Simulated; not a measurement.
# ZnGeN: what a guessed cell relaxes into, part 3 of 3

The task: take a trial cell of ZnGeN to zero force and stress.

DFT PBE, scalar-relativistic, plane waves, PAW. Earlier steps stand in the parts before.

## Step 5: Relaxation repeated from the relaxed cell

The input, input.yaml:

```yaml
crystal:
  lattice:
    - [3.5495816773, 0.0, 0.0]
    - [-1.7747908386, 3.0740279053, 0.0]
    - [0.0, 0.0, 5.7801876713]
  atoms:
    - { symbol: Zn, position: [0.0, 0.0, 0.5652587787] }
    - { symbol: Ge, position: [0.0, 0.0, 0.1623778056] }
    - { symbol: "N", position: [0.0, 0.0, 0.8731273456] }
basis:
  ecutwfc: 420
kpoints:
  mp_grid: { grid: [18, 18, 8] }
hamiltonian:
  xc: pbe
scf:
  occupations: { method: gaussian, width: 0.1 }
output:
  forces: true
  stress: true
  eigenvalues: true
relax:
  adjacent_minimum: "off"
  f_tol: 0.01
  max_steps: 80
  cell: { stress_tol: 0.05 }
```

Command:

```console
$ dft run input.yaml --threads 1 --pin off --max-ram 2048MiB --backend cpu --events-out ev --progress --plain --runs-dir out
```

Standard output, cut to the lines that bear on the results:

```text
Warning: RAYON_NUM_THREADS=1 ignored (pool sized by the plan → 1); use --threads N
[...]
Pseudopotentials: kind: paw
Pseudopotential: Zn, paw, valence charge 12, recommended cutoff 420 eV (normal), Zn.paw
Pseudopotential: Ge, paw, valence charge 14, recommended cutoff 420 eV (normal), Ge.paw
Pseudopotential: N, paw, valence charge 5, recommended cutoff 420 eV (normal), N.paw
Functional definition: PBE
[...]
Crystal: 3 atoms, lattice volume = 63.071 Å³
[...]
--- Relaxed structure (1 steps of the walk, 1 accepted, 1 SCFs on fresh bases) ---
  F+E_penalty+E_count = -7995.15429527 eV   max|allowed force component| = 2.399e-4 eV/Å   (the final SCF, on the basis selected at the relaxed cell)
  cell:  # Å, volume = 63.0706 Å³
    - [3.5495816772713766, -2.8867559111825128e-11, 0.0]
    - [-1.7747908386106883, 3.0740279053392223, 0.0]
    - [0.0, 0.0, 5.7801876713]
  atoms:
    - { symbol: Zn, position: [0.0, 0.0, 0.5652587787] }
    - { symbol: Ge, position: [0.0, 0.0, 0.1623778056] }
    - { symbol: N, position: [0.0, 0.0, 0.8731273456000002] }
```

It took 46 s on 1 thread of Arm Neoverse V2, shared host; peak memory 0.54 GiB.

The steps of the relaxation:

| step | E - E(step 1) (eV/cell) | largest force component (eV/Å) | pressure (GPa) | volume (Å³) |
| --- | --- | --- | --- | --- |
| 1 | 0.0000 | 0.0003 | 0.01 | 63.07 |
| 2 | 0.0000 | 0.0002 | 0.01 | 63.07 |

Step 1 is the start. Step 2 repeats the geometry before it on a plane-wave basis chosen anew for that cell, so its energy need not be comparable with the rows above.

|  | before | after | change |
| --- | --- | --- | --- |
| a (Å) | 3.550 | 3.550 | 0.0 % |
| b (Å) | 3.550 | 3.550 | 0.0 % |
| c (Å) | 5.780 | 5.780 | 0.0 % |
| volume (Å³/atom) | 21.02 | 21.02 | 0.0 % |
| shortest distance (Å) | 1.672 | 1.672 | 0.0 % |
| space group (0.01 Å) | P6mm | P6mm | same |

The run keeps the 12 symmetry operations of the start, so it could not have lowered the symmetry.

## Step 6: Variant: mixing.algorithm msr1, mixing.beta 0.3, scf.algorithm direct_min

Edit input.yaml of step 5 so:

```diff
@@ -17,10 +17,7 @@
   occupations: { method: gaussian, width: 0.1 }
+  mixing: { algorithm: msr1, beta: 0.3 }
+  algorithm: direct_min
 output:
   forces: true
+  eigenvalues: true
   stress: true
-  eigenvalues: true
-relax:
-  adjacent_minimum: "off"
-  f_tol: 0.01
-  max_steps: 80
-  cell: { stress_tol: 0.05 }
```

Command:

```console
$ dft run input.yaml --threads 1 --pin off --max-ram 2048MiB --backend cpu --events-out ev --progress --plain --runs-dir out
```

Standard output, cut to the lines that bear on the results:

```text
Warning: RAYON_NUM_THREADS=1 ignored (pool sized by the plan → 1); use --threads N
[...]
[... 5 set-up lines as earlier in the session ...]
[...]
Crystal: 3 atoms, lattice volume = 63.071 Å³
[...]
--- Stress (GPa, compression-positive) ---
        0.018255       0.000000       0.000000
        0.000000       0.018255      -0.000000
        0.000000      -0.000000      -0.007632
  P = ⅓ Tr σ = 0.0096 GPa (0.096 kbar)
--- Band table (eV; the first three rows and the last of 185) ---
  k-point 0: bands = ["-19.7663", "-19.6563", "-19.6563", "-19.5348", "-19.5348", "-9.7062", "-3.6084", "-2.9267", "-2.3732", "-2.3732", "-2.3234", "-2.3234", "-0.9285", "4.1132", "4.1132", "6.9425", "9.4847", "10.3437", "10.3437", "14.3154"]
[...]
```

Wall time 49 s (1 thread of Arm Neoverse V2, shared host); peak memory 0.74 GiB.

```
    run     ending  energy change  pressure (GPa)  gap (eV)  force (eV/Å)  cycles  time
 step 5  converged              0             0.0      0.00          0.00       -  46 s
variant  converged   0.0 meV/atom             0.0      0.00          0.00       6  49 s
```

The changed mixing and solver doesn't alter the result here (within 0.5 meV/atom).

## Step 7: Summary of results

This closing draws on all 3 parts. Changes of volume or cell count from the first structure of part 1.

```
                                                              quantity                                                                       value
                                symmetry at the end (tolerance 0.05 Å)                                                  space group P6mm (No. 183)
                                                     conventional cell  a = 3.550 Å, b = 3.550 Å, c = 5.780 Å, α = 90.00°, β = 90.00°, γ = 120.00°
                                                                volume                                                               21.02 Å³/atom
energy over the elements (uncorrected; H, N, O, F and Cl as molecules)                                                               +0.96 eV/atom
                                                       gap on the mesh                                                                none (metal)
```

The space group P6mm (No. 183) is kept, and the volume per atom grows by 35.4 % from the first guess. The formation energy is positive, so the separate elements lie lower. No finished test with a distortion of lower symmetry is shown, so the end may be a saddle point. Spin polarisation is off in the runs that give these values; a magnetic solution could lie lower.
